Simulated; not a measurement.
# TiAl3: one candidate structure, part 2 of 2

Aim: relax TiAl3 from this start, TmCd3 type (Cmcm, No. 63), and see where it ends.

DFT PBE, scalar-relativistic, plane waves, PAW.

**4. A loose first relaxation (candidate A)**

input.yaml

```yaml
crystal:
  lattice:
    - [5.5638336229, 0.0, 0.0]
    - [-2.7819168115, 4.8184212599, 0.0]
    - [0.0, 0.0, 4.7465635107]
  atoms:
    - { symbol: Ti, position: [0.3333333333, 0.6666666667, 0.75] }
    - { symbol: Ti, position: [0.6666666667, 0.3333333333, 0.25] }
    - { symbol: Al, position: [0.833417841, 0.666835682, 0.75] }
    - { symbol: Al, position: [0.166582159, 0.333164318, 0.25] }
    - { symbol: Al, position: [0.333164318, 0.166582159, 0.75] }
    - { symbol: Al, position: [0.666835682, 0.833417841, 0.25] }
    - { symbol: Al, position: [0.166582159, 0.833417841, 0.25] }
    - { symbol: Al, position: [0.833417841, 0.166582159, 0.75] }
basis:
  ecutwfc: 420
kpoints:
  mp_grid: { grid: [6, 6, 4] }
hamiltonian:
  xc: pbe
scf:
  occupations: { method: gaussian, width: 0.1 }
  lower_state_search: "off"
output:
  forces: true
  stress: true
  eigenvalues: true
relax:
  adjacent_minimum: "off"
  f_tol: 0.04
  max_steps: 70
  cell: { stress_tol: 0.4 }
```

Standard output (excerpt; [...] marks lines left out):

```text
Warning: RAYON_NUM_THREADS=1 ignored (pool sized by the plan → 1); use --threads N
[...]
Pseudopotentials: kind: paw
Pseudopotential: Ti, paw, valence charge 12, recommended cutoff 420 eV (normal), Ti.paw
Pseudopotential: Al, paw, valence charge 3, recommended cutoff 420 eV (normal), Al.paw
Functional definition: PBE
[...]
Crystal: 8 atoms, lattice volume = 127.250 Å³
Basis set: ecut = 420 eV, 2475 PW (Γ), exchange–correlation on 80×80×64 points (8 copies of the dense FFT grid, shifted against one another)
Bands: 29, of which v1, the nominal top of the filled ones, is band 21 counted from 1 (20 counted from 0)
Symmetry: 24 space group operations
Space group: P63/mmc (ITA 194), of the structure as read, at distance tolerance 5.0e-5 Å
k-points: 21 of 144
[...]
SCF iter   1: F=—  HF=-8226.919362 eV  |F-HF|=—  |Δ(HF+E_count)|=         —  Δρ=4.24e-3  dr2=3.19e-2  ethr=1.77e-3  ⟨swp⟩=6.1  Hψ=2932  notcnv=0
[...]
--- Relaxed structure (1 steps of the walk, 1 accepted, 1 SCFs on fresh bases) ---
  F+E_penalty+E_count = -8226.91471613 eV   max|allowed force component| = 2.881e-3 eV/Å   (the final SCF, on the basis selected at the relaxed cell)
  cell:  # Å, volume = 127.2501 Å³
    - [5.563833622922281, 2.8867514576008253e-11, 0.0]
    - [-2.7819168114861403, 4.818421259866271, 0.0]
    - [0.0, 0.0, 4.7465635107]
  atoms:
    - { symbol: Ti, position: [0.33333333333333337, 0.6666666666666666, 0.7499999999999999] }
    - { symbol: Ti, position: [0.6666666666666667, 0.3333333333333333, 0.24999999999999997] }
    - { symbol: Al, position: [0.8334178409999999, 0.666835682, 0.7499999999999999] }
    - { symbol: Al, position: [0.16658215900000004, 0.333164318, 0.24999999999999997] }
    - { symbol: Al, position: [0.333164318, 0.166582159, 0.7499999999999999] }
    - { symbol: Al, position: [0.6668356819999999, 0.8334178409999998, 0.24999999999999997] }
    - { symbol: Al, position: [0.1665821589999999, 0.8334178409999999, 0.24999999999999997] }
    - { symbol: Al, position: [0.833417841, 0.166582159, 0.7499999999999999] }
```

Wall time 4 s (1 thread of an x86-64 CPU, shared host); peak memory 0.47 GiB.

The steps of the relaxation:

| step | energy from step 1 (eV/cell) | largest force component (eV/Å) | pressure (GPa) | volume (Å³) |
| --- | --- | --- | --- | --- |
| 1 | 0.0000 | 0.0028 | -0.12 | 127.25 |
| 2 | 0.0000 | 0.0029 | -0.12 | 127.25 |

Step 1 is the start. Step 2 repeats the geometry before it on a plane-wave basis chosen anew for that cell, so its energy need not be comparable with the rows above.

|  | before | after | change |
| --- | --- | --- | --- |
| a (Å) | 5.564 | 5.564 | 0.0 % |
| b (Å) | 5.564 | 5.564 | 0.0 % |
| c (Å) | 4.747 | 4.747 | 0.0 % |
| volume (Å³/atom) | 15.91 | 15.91 | 0.0 % |
| shortest distance (Å) | 2.781 | 2.781 | 0.0 % |
| space group (0.01 Å) | P6_3/mmc | P6_3/mmc | same |

Forces and stress were held to the start's 24 operations: a distortion of lower symmetry was not tested.

**5. The relaxation (candidate A)**

input.yaml: that of step 4 with these lines changed.

```diff
@@ -17,3 +17,3 @@
 kpoints:
-  mp_grid: { grid: [6, 6, 4] }
+  mp_grid: { grid: [9, 9, 8] }
 hamiltonian:
@@ -22,3 +22,2 @@
   occupations: { method: gaussian, width: 0.1 }
-  lower_state_search: "off"
 output:
@@ -29,4 +28,4 @@
   adjacent_minimum: "off"
-  f_tol: 0.04
-  max_steps: 70
-  cell: { stress_tol: 0.4 }
+  f_tol: 0.01
+  max_steps: 80
+  cell: { stress_tol: 0.05 }
```

Standard output (excerpt; [...] marks lines left out):

```text
Warning: RAYON_NUM_THREADS=1 ignored (pool sized by the plan → 1); use --threads N
[...]
[... 4 set-up lines as earlier in the session ...]
[...]
Crystal: 8 atoms, lattice volume = 127.250 Å³
Basis set: ecut = 420 eV, 2475 PW (Γ), exchange–correlation on 80×80×64 points (8 copies of the dense FFT grid, shifted against one another)
Bands: 29, of which v1, the nominal top of the filled ones, is band 21 counted from 1 (20 counted from 0)
[... 2 set-up lines as earlier in the session ...]
k-points: 60 of 648
[...]
SCF iter   1: F=—  HF=-8226.899765 eV  |F-HF|=—  |Δ(HF+E_count)|=         —  Δρ=3.35e-3  dr2=1.53e-2  ethr=1.77e-3  ⟨swp⟩=6.1  Hψ=8480  notcnv=0
[...]
  F+E_penalty+E_count = -8226.90147594 eV   max|allowed force component| = 4.059e-4 eV/Å   (the final SCF, on the basis selected at the relaxed cell)
  cell:  # Å, volume = 127.0070 Å³
    - [5.5765834974046715, 2.8933666260257197e-11, 0.0]
    - [-2.788291748727393, 4.829462975063051, 0.0]
    - [0.0, 0.0, 4.715858056681557]
  atoms:
    - { symbol: Ti, position: [0.3333333333333333, 0.6666666666666666, 0.7499999999999999] }
    - { symbol: Ti, position: [0.6666666666666666, 0.3333333333333333, 0.24999999999999997] }
    - { symbol: Al, position: [0.8342438573736373, 0.6684877147472746, 0.7499999999999999] }
    - { symbol: Al, position: [0.16575614262636262, 0.33151228525272525, 0.24999999999999997] }
    - { symbol: Al, position: [0.3315122852527253, 0.16575614262636265, 0.7499999999999999] }
    - { symbol: Al, position: [0.6684877147472745, 0.8342438573736372, 0.24999999999999997] }
    - { symbol: Al, position: [0.1657561426263625, 0.8342438573736372, 0.24999999999999997] }
    - { symbol: Al, position: [0.8342438573736374, 0.16575614262636265, 0.7499999999999999] }
```

Run time: 22 s. Hardware: 1 thread of an x86-64 CPU, shared host; peak memory 0.56 GiB.

Relaxation path:

| step | E - E(step 1) (eV/cell) | largest force component (eV/Å) | pressure (GPa) | volume (Å³) |
| --- | --- | --- | --- | --- |
| 1 | 0.0000 | 0.0649 | -0.07 | 127.25 |
| 2 | -0.0033 | 0.0107 | 0.05 | 127.01 |
| 3 | -0.0035 | 0.0015 | -0.06 | 127.11 |
| 4 | -0.0036 | 0.0004 | 0.02 | 127.01 |
| 5 | -0.0035 | 0.0004 | 0.02 | 127.01 |

Step 1 is the start. Step 5 repeats the geometry before it on a plane-wave basis chosen anew for that cell, so its energy need not be comparable with the rows above.

|  | before | after | change |
| --- | --- | --- | --- |
| a (Å) | 5.564 | 5.577 | +0.2 % |
| b (Å) | 5.564 | 5.577 | +0.2 % |
| c (Å) | 4.747 | 4.716 | -0.6 % |
| volume (Å³/atom) | 15.91 | 15.88 | -0.2 % |
| shortest distance (Å) | 2.781 | 2.773 | -0.3 % |
| space group (0.01 Å) | P6_3/mmc | P6_3/mmc | same |

The run keeps the 24 symmetry operations of the start, so it could not have lowered the symmetry.

**6. What came out**

This closing draws on all 2 parts. Changes of volume or cell count from the first structure of part 1.

Formation energies count from the elements, computed with the same settings in runs not shown here.

Rows marked E are candidates relaxed earlier by the same steps.

| candidate | start | space group at the end | atoms | volume (Å³/atom) | energy above the lowest (meV/atom) | gap on the mesh (eV) | formation energy (eV/atom) |
| --- | --- | --- | --- | --- | --- | --- | --- |
| A | TmCd3 type (Cmcm, No. 63) | P6_3/mmc | 8 | 15.88 | 0.0 | 0.00 | -0.316 |
| E1 | BCl3 type (P6_3/m, No. 176) | P6_3/mmc | 8 | 15.88 | 0.0 | 0.00 | -0.316 |

**Reading.** A and E1 end within 0.1 meV/atom of each other in the same space group, most likely the same structure. The ranking holds among these candidates alone. Candidate A ended in another space group than at the start: Cmcm to P6_3/mmc. With -0.32 eV/atom the lowest lies under the elements, which doesn't yet make it stable against other compounds of them.
